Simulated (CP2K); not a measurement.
# C3H6Si (SMILES C#C[SiH2]C): a chain of runs

We compute a structure relaxation (PM6), then a short trajectory (PM6) of C3H6Si. 

The calculation is run with CP2K 2026.2.

4 further runs of the same task are left out: 3 that didn't finish, 1 set aside as unsound or not needed.

**1. Starting point**

C3H6Si has 10 atoms, charge 0, and is taken as a singlet. As SMILES, `C#C[SiH2]C`. The coordinates come from a GFN2-xTB relaxation. The run starts from this shape.

Bond lengths: C1–C2 1.202 Å, C2–Si3 1.852 Å, Si3–C4 1.898 Å, C1–H5 1.052 Å, Si3–H6 1.469 Å, Si3–H7 1.469 Å, C4–H8 1.086 Å, C4–H9 1.087 Å, C4–H10 1.087 Å. Some angles: C1–C2–Si3 179.3°, C2–Si3–C4 107.9°, C2–C1–H5 179.7°, C2–Si3–H6 108.4°, C2–Si3–H7 108.3°, C4–Si3–H6 110.6°, C4–Si3–H7 110.6°, Si3–C4–H8 111.2°, Si3–C4–H9 111.3°, Si3–C4–H10 111.3°.

**2. A structure relaxation at PM6 (run 1)**

The input, molecule.xyz:

```xyz
10

C     -1.486210     1.178790    -1.790130
C     -0.581150     0.855880    -1.067980
Si     0.814350     0.337270     0.033490
C      0.195200    -1.083220     1.130120
H     -2.279140     1.466340    -2.419140
H      1.209310     1.489840     0.854190
H      1.928100    -0.110960    -0.812930
H      0.978570    -1.436340     1.794990
H     -0.643610    -0.769900     1.745810
H     -0.135420    -1.927690     0.531580
```

The input, job.inp:

```
&global
    project job
    run_type GEO_OPT
    print_level LOW
&end global
&force_eval
    method QS
    &dft
        # Quickstep
        &qs
            method PM6
            eps_default 1.0E-10
            &se
                &coulomb
                    cutoff [angstrom] 50
                    rc_range [angstrom] 0
                &end coulomb
                &exchange
                    cutoff [angstrom] 50
                    rc_range [angstrom] 0
                &end exchange
            &end se
        &end qs
        # isolated system
        &poisson
            periodic NONE
            poisson_solver ANALYTIC
        &end poisson
        # SCF settings
        &scf
            scf_guess ATOMIC
            eps_scf 1.0E-06
            max_scf 150
            added_mos 8
            &diagonalization
                algorithm STANDARD
            &end diagonalization
            &mixing
                method DIRECT_P_MIXING
                alpha 0.4
            &end mixing
        &end scf
        # extra output
        &print
            &moments
                periodic F
                reference COM
                max_moment 1
            &end moments
            &mulliken OFF
            &end mulliken
            &hirshfeld OFF
            &end hirshfeld
        &end print
    &end dft
    # atoms, cell and kinds
    &subsys
        &cell
            abc 20.2 19.4 20.2
            periodic NONE
        &end cell
        &topology
            coord_file_name molecule.xyz
            coord_file_format XYZ
            &center_coordinates
            &end center_coordinates
        &end topology
    &end subsys
&end force_eval
# ionic moves
&motion
    &geo_opt
        optimizer BFGS
        max_iter 100
        max_force 4.5E-04
        rms_force 3.0E-04
    &end geo_opt
    &print
        &trajectory
            &each
                geo_opt 1
            &end each
        &end trajectory
        &forces ON
            &each
                geo_opt 1
            &end each
        &end forces
        &restart OFF
        &end restart
        &restart_history OFF
        &end restart_history
    &end print
&end motion
```

On the command line:

```bash
$ OMP_NUM_THREADS=1 cp2k.psmp job.inp > job.out
```

Standard output:

```text
CP2K| version string:                                       CP2K version 2026.2
[...]
 GLOBAL| Method name                                                        CP2K
[...]
 GLOBAL| Run type                                                        GEO_OPT
[...]
                             - Atoms:                                         10
[...]
                             - Spherical basis functions:                     27
[...]
 Number of electrons:                                                         22
[...]
     1 P_Mix/Diag. 0.40E+00    0.0     0.86207635       -12.9226998157 -1.29E+01
[...]
  *** SCF run converged in    16 steps ***
[...]
 ENERGY| Total FORCE_EVAL ( QS ) energy [hartree]            -19.151940453009090
[...]
 OPT| Step number                                                              0
[...]
 OPT| Total energy [hartree]                                      -19.1519404530
[...]
 OPT| Step number                                                             11
[...]
 OPT| Total energy [hartree]                                      -19.1538941379
[...]
 OPT| Step number                                                             12
[...]
 OPT| Total energy [hartree]                                      -19.1538954548
[...]
 ***                    GEOMETRY OPTIMIZATION COMPLETED                      ***
[...]
     7 DIIS/Diag.  0.14E-06    0.0     0.00000026       -19.1538954548 -5.40E-09
  *** SCF run converged in     7 steps ***
  Core-core repulsion energy [eV]:                           1117.67407296770307
  Core Hamiltonian energy [eV]:                              -820.87785414432165
  Two-electron integral energy [eV]:                        -1636.00044078304950
  Electronic energy [eV]:                                   -1638.87807453584628
  Total energy [eV]:                                         -521.20400156814333
  Atomic reference energy [eV]:                               522.00260222555858
  Heat of formation [kcal/mol]:                                18.41617011802176
[...]
 SE_DIPOLE| Moment [Debye]          0.34905576       0.50688427      -0.33982481
 SE_DIPOLE| Derivative [a.u.]       0.00000000       0.00000000       0.00000000
 ENERGY| Total FORCE_EVAL ( QS ) energy [hartree]            -19.153895454771760
[...]
```

It took 1 s on 1 thread of Intel Xeon 6975P-C (Granite Rapids), shared host; peak memory 0.19 GiB.

The path in brief:

| step | energy from the first frame kept (eV) | largest force (eV/Å) |
| --- | --- | --- |
| 1 | 0.0000 | 0.5106 |
| 2 | -0.0072 | 0.0790 |
| 3 | -0.0079 | 0.0508 |
| 4 | -0.0082 | 0.0234 |
| 5 | -0.0084 | 0.0284 |
| 6 | -0.0088 | 0.0327 |
| 7 | -0.0092 | 0.0253 |
| 8 | -0.0097 | 0.0305 |
| 9 | -0.0099 | 0.0237 |
| 10 | -0.0101 | 0.0123 |
| 11 | -0.0101 | 0.0079 |
| 12 | -0.0101 | 0.0069 |
| 13 | -0.0101 | 0.0069 |

After the run. Bond lengths: C1–C2 1.210 Å, C2–Si3 1.818 Å, Si3–C4 1.856 Å, C1–H5 1.036 Å, Si3–H6 1.473 Å, Si3–H7 1.473 Å, C4–H8 1.103 Å, C4–H9 1.102 Å, C4–H10 1.102 Å. Some angles: C1–C2–Si3 179.7°, C2–Si3–C4 111.6°, C2–C1–H5 180.0°, C2–Si3–H6 107.7°, C2–Si3–H7 107.9°, C4–Si3–H6 110.4°, C4–Si3–H7 110.4°, Si3–C4–H8 111.2°, Si3–C4–H9 112.2°, Si3–C4–H10 112.3°.

**3. Molecular dynamics at PM6 (NVE dynamics) (run 2)**

The input, run.py:

```python
import numpy as np
from ase import Atoms
from ase.calculators.cp2k import CP2K
from ase import units
from ase.md.verlet import VelocityVerlet
from ase.md.velocitydistribution import MaxwellBoltzmannDistribution, Stationary, ZeroRotation

atoms = Atoms(['C', 'C', 'Si', 'C', 'H', 'H', 'H', 'H', 'H', 'H'],
              positions=[(8.798590, 11.128250, 8.600780),
                         (9.687901, 10.764888, 9.336234),
                         (11.027593, 10.228019, 10.441238),
                         (10.486986, 8.838686, 11.545958),
                         (8.037167, 11.439424, 7.971388),
                         (11.440644, 11.391877, 11.244450),
                         (12.163150, 9.805475, 9.603263),
                         (11.307711, 8.511484, 12.206449),
                         (9.645044, 9.126504, 12.195819),
                         (10.160421, 7.954656, 10.975171)])
atoms.set_cell([20.1, 19.5, 20.2])
atoms.center()
template = """
&FORCE_EVAL
  METHOD QUICKSTEP
  &DFT
    &QS
      METHOD PM6
      EPS_DEFAULT 1.0E-10
      &SE
        &COULOMB
          CUTOFF [angstrom] 50
          RC_RANGE [angstrom] 0
        &END COULOMB
        &EXCHANGE
          CUTOFF [angstrom] 50
          RC_RANGE [angstrom] 0
        &END EXCHANGE
      &END SE
    &END QS
    ! cluster boundary conditions
    &POISSON
      PERIODIC NONE
      POISSON_SOLVER ANALYTIC
    &END POISSON
    ! self-consistent field
    &SCF
      SCF_GUESS ATOMIC
      EPS_SCF 1.0E-06
      MAX_SCF 150
      ADDED_MOS 8
      &DIAGONALIZATION
        ALGORITHM STANDARD
      &END DIAGONALIZATION
      &MIXING
        METHOD DIRECT_P_MIXING
        ALPHA 0.4
      &END MIXING
    &END SCF
    &PRINT
      &MOMENTS
        PERIODIC F
        REFERENCE COM
        MAX_MOMENT 1
      &END MOMENTS
      &MULLIKEN OFF
      &END MULLIKEN
      &HIRSHFELD OFF
      &END HIRSHFELD
    &END PRINT
  &END DFT
  ! structure
  &SUBSYS
  &END SUBSYS
&END FORCE_EVAL
"""
calc = CP2K(command="cp2k.psmp -s", label="job", inp=template, basis_set=None, basis_set_file=None, potential_file=None, pseudo_potential=None, xc=None, cutoff=None, max_scf=None, charge=None, uks=False,
            force_eval_method=None, print_level="LOW", poisson_solver=None, stress_tensor=False)
atoms.calc = calc
MaxwellBoltzmannDistribution(atoms, temperature_K=300, rng=np.random.default_rng(3493))
Stationary(atoms)
ZeroRotation(atoms)
dyn = VelocityVerlet(atoms, timestep=0.25 * units.fs, trajectory="md.traj")
def report():
    print(f"{dyn.nsteps:4d} {atoms.get_potential_energy():16.6f} {atoms.get_kinetic_energy():10.6f} {atoms.get_temperature():8.1f}")
dyn.attach(report)
print("step   Epot/eV   Ekin/eV   T/K")
dyn.run(30)
```

On the command line:

```bash
$ OMP_NUM_THREADS=1 python run.py
```

Standard output:

```text
run.py:78: DeprecationWarning: Use thermalize_momenta
  MaxwellBoltzmannDistribution(atoms, temperature_K=300, rng=np.random.default_rng(3493))
step   Epot/eV   Ekin/eV   T/K
   0      -521.204002   0.430685    333.2
   1      -521.202080   0.428770    331.7
   2      -521.196421   0.423127    327.3
   3      -521.187272   0.414003    320.3
   4      -521.175018   0.401781    310.8
   5      -521.160163   0.386964    299.4
   6      -521.143300   0.370141    286.4
   7      -521.125077   0.351961    272.3
   8      -521.106167   0.333093    257.7
   9      -521.087225   0.314190    243.1
  10      -521.068860   0.295858    228.9
  11      -521.051598   0.278622    215.6
  12      -521.035861   0.262904    203.4
  13      -521.021950   0.249004    192.6
  14      -521.010032   0.237088    183.4
  15      -521.000144   0.227194    175.8
  16      -520.992195   0.219233    169.6
  17      -520.985988   0.213008    164.8
  18      -520.981235   0.208232    161.1
  19      -520.977584   0.204557    158.3
  20      -520.974653   0.201601    156.0
  21      -520.972048   0.198973    153.9
  22      -520.969403   0.196308    151.9
  23      -520.966397   0.193285    149.5
  24      -520.962776   0.189654    146.7
  25      -520.958372   0.185246    143.3
  26      -520.953111   0.179986    139.2
  27      -520.947017   0.173899    134.5
  28      -520.940206   0.167102    129.3
  29      -520.932885   0.159798    123.6
  30      -520.925331   0.152265    117.8
```

job.out:

```text
CP2K| version string:                                       CP2K version 2026.2
 CP2K| Input file name                                                   job.inp

 GLOBAL| Basis set file name                                           BASIS_SET
 GLOBAL| Potential file name                                           POTENTIAL
 GLOBAL| Coordinate file name                                      __STD_INPUT__
 GLOBAL| Method name                                                        CP2K
 GLOBAL| Project name                                                        job
 GLOBAL| Run type                                                   ENERGY_FORCE
 GLOBAL| FFT library                                                       FFTW3
 GLOBAL| Diagonalization library                                       ScaLAPACK
 GLOBAL| Global print level                                                  LOW
 GLOBAL| Total number of message passing processes                             1
 GLOBAL| Number of threads for this process                                    1
 GLOBAL| CPU model name                                 Intel(R) Xeon(R) 6975P-C

 GENERATE|  Preliminary Number of Bonds generated:                             0
 GENERATE|  Achieved consistency in connectivity generation.

 *** WARNING in qs_kind_types.F:2264 :: Information provided in the input ***
 *** file regarding BASIS for KIND <C> will be ignored!                   ***

 *** WARNING in qs_kind_types.F:2264 :: Information provided in the input ***
 *** file regarding BASIS for KIND <Si> will be ignored!                  ***

 *** WARNING in qs_kind_types.F:2264 :: Information provided in the input ***
 *** file regarding BASIS for KIND <H> will be ignored!                   ***

                                   2008 - 2015

[... 70 lines left out ...]
  *** SCF run converged in    16 steps ***
[... 14 lines left out ...]
 SE_DIPOLE| Derivative [a.u.]       0.00000000       0.00000000       0.00000000
[... 39 lines left out ...]
 SE_DIPOLE| Moment [a.u.]           0.14048441       0.20829986      -0.13193182
[... 36 lines left out ...]
  Heat of formation [kcal/mol]:                                18.59097647658551
[... 29 lines left out ...]
  *** SCF run converged in     7 steps ***
[... 14 lines left out ...]
 SE_DIPOLE| Derivative [a.u.]       0.00000000       0.00000000       0.00000000
[... 37 lines left out ...]
 SE_DIPOLE| Moment [a.u.]           0.15122408       0.23498560      -0.12656435
[... 36 lines left out ...]
  Heat of formation [kcal/mol]:                                19.42710600909239
[... 29 lines left out ...]
  *** SCF run converged in     7 steps ***
[... 14 lines left out ...]
 SE_DIPOLE| Derivative [a.u.]       0.00000000       0.00000000       0.00000000
[... 37 lines left out ...]
 SE_DIPOLE| Moment [a.u.]           0.16577427       0.26041439      -0.12013721
[... 36 lines left out ...]
  Heat of formation [kcal/mol]:                                20.67229657954956
[... 29 lines left out ...]
  *** SCF run converged in     7 steps ***
[... 14 lines left out ...]
 SE_DIPOLE| Derivative [a.u.]       0.00000000       0.00000000       0.00000000
[... 1 line left out ...]
 ENERGY| Total FORCE_EVAL ( QS ) energy [hartree]            -19.149604002150809

 Extrapolation method: ASPC

 Number of electrons:                                                         22
 Number of occupied orbitals:                                                 11
 Number of molecular orbitals:                                                19

 Number of orbital functions:                                                 27
 Number of independent orbital functions:                                     27

 SCF WAVEFUNCTION OPTIMIZATION

  Step     Update method      Time    Convergence         Total energy    Change
  ------------------------------------------------------------------------------
     1 P_Mix/Diag. 0.40E+00    0.0     0.00085887       -19.1489217491 -1.91E+01
     2 P_Mix/Diag. 0.40E+00    0.0     0.00064588       -19.1489237439 -1.99E-06
     3 DIIS/Diag.  0.77E-04    0.0     0.00088146       -19.1489253105 -1.57E-06
     4 DIIS/Diag.  0.28E-04    0.0     0.00004861       -19.1489290627 -3.75E-06
     5 DIIS/Diag.  0.44E-04    0.0     0.00003303       -19.1489290278  3.49E-08
     6 DIIS/Diag.  0.33E-04    0.0     0.00010123       -19.1489290529 -2.51E-08
     7 DIIS/Diag.  0.29E-06    0.0     0.00000075       -19.1489290856 -3.27E-08

  *** SCF run converged in     7 steps ***

  Core-core repulsion energy [eV]:                           1122.28431729934050
  Core Hamiltonian energy [eV]:                              -821.69906938396434
  Two-electron integral energy [eV]:                        -1643.30821541254386
  Electronic energy [eV]:                                   -1643.35317709023616

  Total energy [eV]:                                         -521.06885979089566

  Atomic reference energy [eV]:                               522.00260222555858
  Heat of formation [kcal/mol]:                                21.53261378324351

 SE_DIPOLE| Dipole type                                             non-periodic
 SE_DIPOLE| Moment [a.u.]           0.18600922       0.28298769      -0.11162130
 SE_DIPOLE| Moment [Debye]          0.47278825       0.71928290      -0.28371303
 SE_DIPOLE| Derivative [a.u.]       0.00000000       0.00000000       0.00000000

 ENERGY| Total FORCE_EVAL ( QS ) energy [hartree]            -19.148929085626236

 Extrapolation method: ASPC

 Number of electrons:                                                         22
 Number of occupied orbitals:                                                 11
 Number of molecular orbitals:
```

Run time: 1.6 s. Hardware: 1 thread of Intel Xeon 6975P-C (Granite Rapids), shared host; peak memory 0.19 GiB.

Steps, from the record of the run:

| step | potential energy change (eV) | largest force (eV/Å) | temperature (K) |
| --- | --- | --- | --- |
| 0 | 0.0000 | 0.0069 | 333 |
| 2 | 0.0076 | 0.6446 | 327 |
| 4 | 0.0290 | 1.2717 | 311 |
| 6 | 0.0607 | 1.8543 | 286 |
| 8 | 0.0978 | 2.3609 | 258 |
| 10 | 0.1351 | 2.7615 | 229 |
| 12 | 0.1681 | 3.0307 | 203 |
| 14 | 0.1940 | 3.1499 | 183 |
| 16 | 0.2118 | 3.1090 | 170 |
| 18 | 0.2228 | 2.9086 | 161 |
| 20 | 0.2293 | 2.5592 | 156 |
| 22 | 0.2346 | 2.0811 | 152 |
| 24 | 0.2412 | 1.6501 | 147 |
| 26 | 0.2509 | 1.5492 | 139 |
| 28 | 0.2638 | 1.7691 | 129 |
| 30 | 0.2787 | 1.9632 | 118 |

**4. Results**

```
                                      quantity          value
           run 1, PM6: total energy at the end   -19.15390 Eh
                     run 1, PM6: dipole moment         0.70 D
                 run 1, PM6: heat of formation  18.4 kcal/mol
run 2, PM6: potential energy of the last frame   -19.14365 Eh
```

In words: The optimisation (run 1, PM6) took 12 steps. 
